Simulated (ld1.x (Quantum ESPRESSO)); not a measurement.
**Molybdenum: generating and testing a TM potential**

Aim: build the potential from the settings below, then test how well it stands in for the atom: other configurations, scattering, ghost states and the plane-wave cutoff that it needs.

The numbers are computed with ld1.x (Quantum ESPRESSO) 7.5 (PBE, scalar-relativistic, spin-unpolarised reference atom).

**1. The design**

Typed settings, in words:

```json
{
 "element": "molybdenum (Mo, Z = 42)",
 "type": "norm-conserving Troullier–Martins (Kleinman–Bylander form)",
 "frozen core": "[Kr]",
 "valence charge": "6",
 "reference configuration": "4d5 5s1 5p0",
 "partial waves": "5s (bound): rc 2.40 bohr; 5p (bound, empty): rc 3.40 bohr; 4d (bound): rc 1.85 bohr",
 "local potential": "all-electron potential smoothed inside 1.45 bohr (lloc = -1)",
 "core correction": "Bessel-smoothed model core, default radius (core density twice the valence density)"
}
```

The outer shells as boxes (Hund's rule for the drawing; the calculation is spin-unpolarised):

```
[Kr] core
4d [↑ ][↑ ][↑ ][↑ ][↑ ]
5s [↑ ]
5p [  ][  ][  ]
```

**2. Generation**

File Mo.in:

```
 &input
   title='Mo', zed=42., rel=1, dft='PBE', iswitch=3,
   config='[Kr] 4d5 5s1 5p0',
   nld=3, rlderiv=3.70, eminld=-2.0, emaxld=5.0, deld=0.02
 /
 &inputp
   pseudotype=2, tm=.true., lloc=-1, rcloc=1.45,
   nlcc=.true., new_core_ps=.true.,
   file_pseudopw='Mo.UPF', file_wfcaegen='ae.wfc', file_wfcncgen='nc.wfc', file_beta='beta', file_chi='chi'
 /
3
5S  1  0   1.00   0.00  2.40  2.40  0.0
5P  2  1   0.00   0.00  3.40  3.40  0.0
4D  3  2   5.00   0.00  1.85  1.85  0.0
 &test
   configts(1)='4d5 5s1 5p0'
 /
```

Command:

```console
$ ld1.x < Mo.in > Mo.out
```

What the program wrote to Mo.out (without the banner and most projector matrices):

```text
     Program LD1 v.7.5
     --------------------------- All-electron run ----------------------------

     Mo
     scalar relativistic calculation

     atomic number is 42.00
     dft =PBE   lsd =0 sic =0 latt =0  beta=0.20 tr2=1.0E-14
     Exchange-correlation= PBE
                           (   1   4   3   4   0   0   0)
     mesh =1229 r(mesh) = 100.71859 a.u. xmin = -7.00 dx = 0.01250
     1 Ry =  13.60569312 eV, c = 137.03599908

     n l     nl                  e(Ry)          e(Ha)          e(eV)
     1 0     1S 1( 2.00)     -1456.9408      -728.4704    -19822.6900
     2 0     2S 1( 2.00)      -205.7692      -102.8846     -2799.6323
     2 1     2P 1( 6.00)      -183.9502       -91.9751     -2502.7696
     3 0     3S 1( 2.00)       -35.0245       -17.5123      -476.5332
     3 1     3P 1( 6.00)       -27.8740       -13.9370      -379.2445
     4 0     4S 1( 2.00)        -4.7294        -2.3647       -64.3466
     4 1     4P 1( 6.00)        -2.8286        -1.4143       -38.4852
     3 2     3D 1(10.00)       -16.2417        -8.1208      -220.9794
     4 2     4D 1( 5.00)        -0.2758        -0.1379        -3.7528
     5 0     5S 1( 1.00)        -0.3003        -0.1502        -4.0863
     5 1     5P 1( 0.00)        -0.0767        -0.0383        -1.0434

     final scf error:  3.0E-18 reached in  30 iterations

     Etot =   -8097.243804 Ry,   -4048.621902 Ha, -110168.614337 eV

     Ekin =    8348.961097 Ry,    4174.480548 Ha,  113593.402581 eV
     Encl =  -19514.479581 Ry,   -9757.239791 Ha, -265508.020635 eV
     Eh   =    3315.195666 Ry,    1657.597833 Ha,   45105.534870 eV
     Exc  =    -246.920985 Ry,    -123.460493 Ha,   -3359.531153 eV

     normalization and overlap integrals

     s(1S/1S) =  1.000000  <r> =   0.0352  <r2> =    0.0017  r(max) =   0.0229
     s(2S/2S) =  1.000000  <r> =   0.1537  <r2> =    0.0279  r(max) =   0.1303
     s(2P/2P) =  1.000000  <r> =   0.1340  <r2> =    0.0219  r(max) =   0.1041
     s(3S/3S) =  1.000000  <r> =   0.4289  <r2> =    0.2107  r(max) =   0.3819
     s(3P/3P) =  1.000000  <r> =   0.4306  <r2> =    0.2158  r(max) =   0.3771
     s(4S/4S) =  1.000000  <r> =   1.1075  <r2> =    1.3914  r(max) =   0.9874
     s(4P/4P) =  1.000000  <r> =   1.2378  <r2> =    1.7597  r(max) =   1.0777
     s(3D/3D) =  1.000000  <r> =   0.4153  <r2> =    0.2074  r(max) =   0.3246
     s(4D/4D) =  1.000000  <r> =   1.9997  <r2> =    5.0758  r(max) =   1.3838
     s(5S/5S) =  1.000000  <r> =   3.5954  <r2> =   14.9208  r(max) =   2.9295
     s(5P/5P) =  1.000000  <r> =   5.3883  <r2> =   34.4647  r(max) =   4.1055

     ------------------------ End of All-electron run ------------------------

     --------------------- Generating NC pseudopotential ---------------------

      Generating local potential from pseudized AE potential:
      Matching radius rcloc =   1.4500

      Local pseudo, rcloc= 1.437 Estimated cut-off energy=    12.15 Ry

      Computing core charge for nlcc:

       r > 1.44 : true rho core
      Core charge pseudized with two Bessel functions
      Integrated core pseudo-charge :  11.99

      Wfc   5S  rcut= 2.429  Using Troullier-Martins method

      Wfc   5P  rcut= 3.361  Using Troullier-Martins method

      Wfc   4D  rcut= 1.845  Using Troullier-Martins method

     ------------------- End of pseudopotential generation -------------------

     [... the all-electron block is printed once more ...]


     Computing logarithmic derivative in   3.69175
     Computing logarithmic derivative in   3.69175
     Computing the partial wave expansion
     R is outside the sphere for l=    0 j= 0.00
     R is outside the sphere for l=    1 j= 0.00
     R is outside the sphere for l=    2 j= 0.00

     ---------------------- Testing the pseudopotential ----------------------

     Mo
     scalar relativistic calculation

     atomic number is 42.00   valence charge is  6.00
     dft =PBE   lsd =0 sic =0 latt =0  beta=0.20 tr2=1.0E-14
     mesh =1229 r(mesh) = 100.71859 xmin = -7.00 dx = 0.01250

     n l     nl             e AE (Ry)        e PS (Ry)    De AE-PS (Ry)
     3 2     4D   1( 5.00)       -0.27582       -0.27582        0.00000
     1 0     5S   1( 1.00)       -0.30034       -0.30034        0.00000
     2 1     5P   1( 0.00)       -0.07669       -0.07669       -0.00000

     eps = 4.1E-16  iter =  4

     Etot =   -8097.243804 Ry,   -4048.621902 Ha, -110168.614337 eV
     Etotps =   -34.393775 Ry,     -17.196887 Ha,    -467.951141 eV

     Ekin =      17.997371 Ry,       8.998685 Ha,     244.866707 eV
     Encl =     -44.022472 Ry,     -22.011236 Ha,    -598.956240 eV
     Ehrt =      14.759695 Ry,       7.379848 Ha,     200.815881 eV
     Ecxc =     -24.420060 Ry,     -12.210030 Ha,    -332.251847 eV
     (Ecc =     -18.483170 Ry,      -9.241585 Ha,    -251.476345 eV)
     Epseu=       1.291692 Ry,       0.645846 Ha,      17.574358 eV

     ---------------------- End of pseudopotential test ----------------------
```

Run time: 1.4 s. Hardware: 1 thread of Neoverse-V1, shared host. This counts the later configuration tests of the new file too.

Partial waves on a coarse radial grid (AE all-electron, PS pseudo):

| r (bohr) | 4d AE | 4d PS | 5p AE | 5p PS |
| --- | --- | --- | --- | --- |
| 0.170 | -0.2665 | 0.0091 | 0.0124 | 0.0014 |
| 0.340 | -0.2989 | 0.0663 | 0.0981 | 0.0055 |
| 0.510 | -0.0318 | 0.1905 | 0.0013 | 0.0124 |
| 0.680 | 0.2674 | 0.3601 | -0.1089 | 0.0223 |
| 0.850 | 0.4972 | 0.5283 | -0.1653 | 0.0353 |
| 1.020 | 0.6423 | 0.6537 | -0.1666 | 0.0515 |
| 1.190 | 0.7160 | 0.7219 | -0.1298 | 0.0710 |
| 1.360 | 0.7390 | 0.7416 | -0.0720 | 0.0941 |
| 1.530 | 0.7297 | 0.7302 | -0.0058 | 0.1206 |
| 1.700 | 0.7012 | 0.7012 | 0.0611 | 0.1504 |
| 1.870 | 0.6625 | 0.6625 | 0.1246 | 0.1829 |
| 2.040 | 0.6191 | 0.6191 | 0.1825 | 0.2175 |
| 2.210 | 0.5745 | 0.5745 | 0.2340 | 0.2529 |
| 2.380 | 0.5306 | 0.5306 | 0.2789 | 0.2880 |
| 2.550 | 0.4886 | 0.4886 | 0.3176 | 0.3212 |
| 2.720 | 0.4490 | 0.4490 | 0.3504 | 0.3515 |
| 2.890 | 0.4119 | 0.4119 | 0.3777 | 0.3780 |
| 3.060 | 0.3776 | 0.3776 | 0.4000 | 0.4001 |
| 3.230 | 0.3457 | 0.3457 | 0.4179 | 0.4179 |
| 3.400 | 0.3163 | 0.3163 | 0.4316 | 0.4316 |
| 3.570 | 0.2893 | 0.2893 | 0.4418 | 0.4418 |
| 3.740 | 0.2644 | 0.2644 | 0.4486 | 0.4486 |
| 3.910 | 0.2415 | 0.2415 | 0.4527 | 0.4527 |
| 4.080 | 0.2206 | 0.2206 | 0.4543 | 0.4543 |
| 4.250 | 0.2014 | 0.2014 | 0.4537 | 0.4537 |
| 4.420 | 0.1838 | 0.1838 | 0.4513 | 0.4513 |

(Continued in part 2 of 2.)
